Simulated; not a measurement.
# WSe: energy against volume

The task, for WSe: follow energy and moments against volume.

Program: an electronic-structure code. Level of theory: DFT PBE, scalar-relativistic, plane waves, PAW. These are calculated values, not measurements.

2 further runs of the same task are left out: 2 set aside as unsound or not needed. Runs told in other sessions of the task aren't counted.

**1. The starting structure**

It takes space group P6_3/mmc (No. 194, hexagonal). Conventional cell: a = 3.146 Å, b = 3.146 Å, c = 7.709 Å, α = 90.00°, β = 90.00°, γ = 120.00°. W (site symmetry -3m) has 6 Se at 2.65 Å in its first shell of neighbours. Se (site symmetry -6m2) has 6 W at 2.65 Å in its first shell of neighbours.

Structure file:

```cif
data_structure
_symmetry_space_group_name_H-M 'P6_3/mmc'
_symmetry_Int_Tables_number 194
_cell_length_a 3.1463
_cell_length_b 3.1463
_cell_length_c 7.7093
_cell_angle_alpha 90.000
_cell_angle_beta 90.000
_cell_angle_gamma 120.000
_cell_volume 66.09
loop_
_atom_site_label
_atom_site_type_symbol
_atom_site_symmetry_multiplicity
_atom_site_Wyckoff_symbol
_atom_site_fract_x
_atom_site_fract_y
_atom_site_fract_z
_atom_site_occupancy
W1 W 2 a 0.00000 0.00000 0.00000 1
Se1 Se 2 c 0.33333 0.66667 0.25000 1
```

It is the result of an earlier relaxation at this level (volume 16.52 Å³/atom; gap on the mesh: none (metal)).

The structure is invented: a known structure type filled with these elements, not a reported compound.

**2. V/V0 = 1.06, start: large parallel starting moments**

input.yaml reads:

```yaml
crystal:
  lattice:
    - [3.2079672265, 0.0, 0.0]
    - [-1.6039836132, 2.7781811127, 0.0]
    - [0.0, 0.0, 7.8604926289]
  atoms:
    - { symbol: W, position: [0.0, 0.0, 0.0], spin: 2.5 }
    - { symbol: W, position: [0.0, 0.0, 0.5], spin: 2.5 }
    - { symbol: Se, position: [0.3333333333, 0.6666666667, 0.25] }
    - { symbol: Se, position: [0.6666666667, 0.3333333333, 0.75] }
basis:
  ecutwfc: 420
kpoints:
  mp_grid: { grid: [18, 18, 6] }
hamiltonian:
  xc: pbe
scf:
  occupations: { method: gaussian, width: 0.1 }
  lower_state_search: "off"
output:
  forces: true
  stress: true
  eigenvalues: true
  populations: true
magnetization:
  spin_polarized: true
```

On the command line:

```
dft run input.yaml --threads 1 --pin off --max-ram 2560MiB --backend cpu --events-out ev --progress --plain --runs-dir out
```

What it wrote (excerpt; [...] marks lines left out):

```text
Warning: RAYON_NUM_THREADS=1 ignored (pool sized by the plan → 1); use --threads N
[...]
Pseudopotentials: kind: paw
Pseudopotential: W, paw, valence charge 14, recommended cutoff 420 eV (normal), W.paw
Pseudopotential: Se, paw, valence charge 16, recommended cutoff 420 eV (normal), Se.paw
Functional definition: PBE
[...]
Crystal: 4 atoms, lattice volume = 70.055 Å³
Basis set: ecut = 420 eV, 1395 PW (Γ), exchange–correlation on 48×48×108 points (8 copies of the dense FFT grid, shifted against one another)
Bands: 39, of which v1, the nominal top of the filled ones, is band 30 counted from 1 (29 counted from 0)
Symmetry: 24 space group operations
Space group: P63/mmc (ITA 194), of the structure as read, at distance tolerance 4.1e-5 Å
Magnetic group: BNS 194.263 (UNI 1493), of the structure as read, at distance tolerance 4.1e-5 Å
k-points: 148 of 1944
[...]
Starting moments: Σ|m| = 5 μB on 2 of 4 sites
[...]
SCF iter   1: F=—  HF=-31704.750810 eV  |F-HF|=—  |Δ(HF+E_count)|=         —  Δρ=6.88e-2 (↑6.88e-2 ↓6.17e-2)  dr2=5.09e-1  dr2_m=2.63e0  M=1.936 μB ∫|m|=2.111 μB  β_m=0.30  ethr=8.47e-4  ⟨swp⟩=1.0  Hψ=58574  notcnv=0
[...]
spin=Collinear: Kerker preconditioning applied to the charge; magnetization (m = ρ↑ − ρ↓) channel mixes plain (no charge-response kernel on spin).
[...]
spin-set hold released at iteration 8 (site moments contracting): the magnetisation degrees of freedom join the quasi-Newton model from the next iteration; the mixer history was flushed
[...]
SCF iter  17: F=-31705.592799 eV  HF=-31705.592799 eV  |F-HF|=4.26e-10  |Δ(HF+E_count)|=   2.31e-9  Δρ=6.16e-7 (↑4.71e-7 ↓6.16e-7)  dr2=9.26e-10  dr2_m=2.28e-11  M=-0.000 μB ∫|m|=0.000 μB  ethr=2.58e-11  ⟨swp⟩=2.0  Hψ=31063  notcnv=0
WARN: the starting moments were not kept: the SCF closed with an absolute magnetisation of 1.7e-5 μB, where they sum to 5 μB in size (2 sites). That is at most 0.1 of that sum. Measured as dr2_m measures the in/out step, that magnetisation stands 4.7e-11 eV from none, at or under the [...]
SCF converged after 17 iterations
Magnetization: -0.0000 μB (30.0000 up, 30.0000 down)
Absolute magnetization: 0.0000 μB (∫|ρ↑−ρ↓|, with the PAW one-centre terms)
Spin contamination: 0.0000 ħ² per cell (⟨S²⟩ above its minimum at these occupations)
Per-site moments (μB) at R_I (Å): [(-5.747965221764505e-6, 1.113907370252531), (-5.747965221805162e-6, 1.113907370252531), (-2.7337644755515913e-8, 1.113907370252531), (-2.7337644686190488e-8, 1.113907370252531)]
Free energy (F): -31705.592799 eV
[...]
E sigma→0 (E₀):  -31705.582950 eV
Entropy (-TS):   -0.019699 eV (-4.925 meV/atom)
Fermi energy:    17.674339 eV
[...]
--- Forces (eV/Å), atoms counted from 1 ---
  atom   1  W      0.00000000     0.00000000     0.00000000
  atom   2  W      0.00000000     0.00000000     0.00000000
  atom   3  Se     0.00000000     0.00000000     0.00000000
  atom   4  Se     0.00000000    -0.00000000     0.00000000
[...]
--- Stress (GPa, compression-positive) ---
       -8.798738       0.000000       0.000000
        0.000000      -8.798738       0.000000
        0.000000       0.000000     -10.418038
  P = ⅓ Tr σ = -9.3385 GPa (-93.385 kbar)
--- Band table (eV; the first three rows and the last of 296) ---
[...]
--- Löwdin populations: 4 sites ---
  site symbol       q [e]    m [muB]
     0      W     13.8231    -0.0000
     1      W     13.8231    -0.0000
     2     Se     16.0049     0.0000
     3     Se     16.0049     0.0000
  spilling = 0.005734 (of n_electrons = 60.000000)
```

Run time: 3.3 min. Hardware: 1 thread of Intel Xeon at 2.50GHz (Skylake/Cascade Lake), shared host; peak memory 0.76 GiB.

Read-out: -7926.3957 eV/atom at zero smearing, pressure -9.34 GPa and no gap on the mesh. The moments have vanished. The log warns that the starting moments were lost.

**3. V/V0 = 1.12, start: large parallel starting moments**

Changes to input.yaml since step 2:

```diff
@@ -2,5 +2,5 @@
   lattice:
-    - [3.2079672265, 0.0, 0.0]
-    - [-1.6039836132, 2.7781811127, 0.0]
-    - [0.0, 0.0, 7.8604926289]
+    - [3.2673874899, 0.0, 0.0]
+    - [-1.6336937449, 2.8296405702, 0.0]
+    - [0.0, 0.0, 8.0060902954]
   atoms:
```

On the command line:

```
dft run input.yaml --threads 1 --pin off --max-ram 2560MiB --backend cpu --events-out ev --progress --plain --runs-dir out
```

What it wrote (excerpt; [...] marks lines left out):

```text
Warning: RAYON_NUM_THREADS=1 ignored (pool sized by the plan → 1); use --threads N
[...]
Pseudopotentials: kind: paw
Pseudopotential: W, paw, valence charge 14, recommended cutoff 420 eV (normal), W.paw
Pseudopotential: Se, paw, valence charge 16, recommended cutoff 420 eV (normal), Se.paw
Functional definition: PBE
[...]
Crystal: 4 atoms, lattice volume = 74.021 Å³
Basis set: ecut = 420 eV, 1515 PW (Γ), exchange–correlation on 48×48×108 points (8 copies of the dense FFT grid, shifted against one another)
Bands: 39, of which v1, the nominal top of the filled ones, is band 30 counted from 1 (29 counted from 0)
Symmetry: 24 space group operations
Space group: P63/mmc (ITA 194), of the structure as read, at distance tolerance 4.2e-5 Å
Magnetic group: BNS 194.263 (UNI 1493), of the structure as read, at distance tolerance 4.2e-5 Å
k-points: 148 of 1944
[...]
Starting moments: Σ|m| = 5 μB on 2 of 4 sites
[...]
WARN: the starting moments were not kept: the SCF closed with an absolute magnetisation of 2.3e-5 μB, where they sum to 5 μB in size (2 sites). That is at most 0.1 of that sum. Measured as dr2_m measures the in/out step, that magnetisation stands 6.5e-11 eV from none, at or under the [...]
Per-site moments (μB) at R_I (Å): [(-8.355138236525482e-6, 1.1345399592513952), (-8.355138236664564e-6, 1.1345399592513952), (2.1959632689854737e-7, 1.1345399592513952), (2.1959632690331778e-7, 1.1345399592513952)]
Free energy (F): -31705.275217 eV
[...]
E sigma→0 (E₀):  -31705.264152 eV
Entropy (-TS):   -0.022131 eV (-5.533 meV/atom)
Fermi energy:    16.490954 eV
[...]
--- Forces (eV/Å), atoms counted from 1 ---
  atom   1  W     -0.00000000    -0.00000000     0.00000000
  atom   2  W     -0.00000000     0.00000000    -0.00000000
  atom   3  Se     0.00000000    -0.00000000     0.00000000
  atom   4  Se    -0.00000000     0.00000000     0.00000000
[...]
--- Stress (GPa, compression-positive) ---
      -15.055813      -0.000000       0.000000
       -0.000000     -15.055813       0.000000
        0.000000       0.000000     -17.705230
  P = ⅓ Tr σ = -15.9390 GPa (-159.390 kbar)
--- Band table (eV; the first three rows and the last of 296) ---
[...]
--- Löwdin populations: 4 sites ---
  site symbol       q [e]    m [muB]
     0      W     13.7851    -0.0000
     1      W     13.7851    -0.0000
     2     Se     16.0461     0.0000
     3     Se     16.0461     0.0000
  spilling = 0.005625 (of n_electrons = 60.000000)
```

Wall time 3.5 min (1 thread of Intel Xeon at 2.50GHz (Skylake/Cascade Lake), shared host); peak memory 0.78 GiB.

Read-out: -7926.3160 eV/atom at zero smearing, pressure -15.94 GPa and no gap on the mesh. The moments have vanished. The log warns that the starting moments were lost.

**4. V/V0 = 1.2, start: large parallel starting moments**

Changes to input.yaml since step 3:

```diff
@@ -2,5 +2,5 @@
   lattice:
-    - [3.2673874899, 0.0, 0.0]
-    - [-1.6336937449, 2.8296405702, 0.0]
-    - [0.0, 0.0, 8.0060902954]
+    - [3.3434003456, 0.0, 0.0]
+    - [-1.6717001728, 2.8954696343, 0.0]
+    - [0.0, 0.0, 8.1923448454]
   atoms:
```

On the command line:

```
dft run input.yaml --threads 1 --pin off --max-ram 2560MiB --backend cpu --events-out ev --progress --plain --runs-dir out
```

What it wrote (excerpt; [...] marks lines left out):

```text
Warning: RAYON_NUM_THREADS=1 ignored (pool sized by the plan → 1); use --threads N
[...]
Pseudopotentials: kind: paw
Pseudopotential: W, paw, valence charge 14, recommended cutoff 420 eV (normal), W.paw
Pseudopotential: Se, paw, valence charge 16, recommended cutoff 420 eV (normal), Se.paw
Functional definition: PBE
[...]
Crystal: 4 atoms, lattice volume = 79.308 Å³
Basis set: ecut = 420 eV, 1563 PW (Γ), exchange–correlation on 48×48×120 points (8 copies of the dense FFT grid, shifted against one another)
Bands: 39, of which v1, the nominal top of the filled ones, is band 30 counted from 1 (29 counted from 0)
Symmetry: 24 space group operations
Space group: P63/mmc (ITA 194), of the structure as read, at distance tolerance 4.3e-5 Å
Magnetic group: BNS 194.263 (UNI 1493), of the structure as read, at distance tolerance 4.3e-5 Å
k-points: 148 of 1944
[...]
Starting moments: Σ|m| = 5 μB on 2 of 4 sites
[...]
WARN: the starting moments were not kept: the SCF closed with an absolute magnetisation of 7.8e-5 μB, where they sum to 5 μB in size (2 sites). That is at most 0.1 of that sum. Measured as dr2_m measures the in/out step, that magnetisation stands 6.0e-10 eV from none, at or under the [...]
Per-site moments (μB) at R_I (Å): [(-2.8108800851612672e-5, 1.1609340194938327), (-2.810880085164401e-5, 1.1609340194938327), (2.4430404958721113e-6, 1.1609340194938327), (2.443040495769312e-6, 1.1609340194938327)]
Free energy (F): -31704.645591 eV
[...]
E sigma→0 (E₀):  -31704.632749 eV
Entropy (-TS):   -0.025684 eV (-6.421 meV/atom)
Fermi energy:    15.083559 eV
[...]
--- Forces (eV/Å), atoms counted from 1 ---
  atom   1  W      0.00000000    -0.00000000    -0.00000000
  atom   2  W     -0.00000000    -0.00000000     0.00000000
  atom   3  Se     0.00000000     0.00000000    -0.00000000
  atom   4  Se     0.00000000    -0.00000000     0.00000000
[...]
--- Stress (GPa, compression-positive) ---
      -20.592930       0.000000      -0.000000
       -0.000000     -20.592930      -0.000000
       -0.000000      -0.000000     -24.050752
  P = ⅓ Tr σ = -21.7455 GPa (-217.455 kbar)
--- Band table (eV; the first three rows and the last of 296) ---
[...]
--- Löwdin populations: 4 sites ---
  site symbol       q [e]    m [muB]
     0      W     13.7415    -0.0000
     1      W     13.7415    -0.0000
     2     Se     16.0941     0.0000
     3     Se     16.0941     0.0000
  spilling = 0.005482 (of n_electrons = 60.000000)
```

Wall time 3.6 min (1 thread of Intel Xeon at 2.50GHz (Skylake/Cascade Lake), shared host); peak memory 0.81 GiB.

Read-out: -7926.1582 eV/atom at zero smearing, pressure -21.75 GPa and no gap on the mesh. The moments have vanished. The log warns that the starting moments were lost.

[end of part 1 of 2]
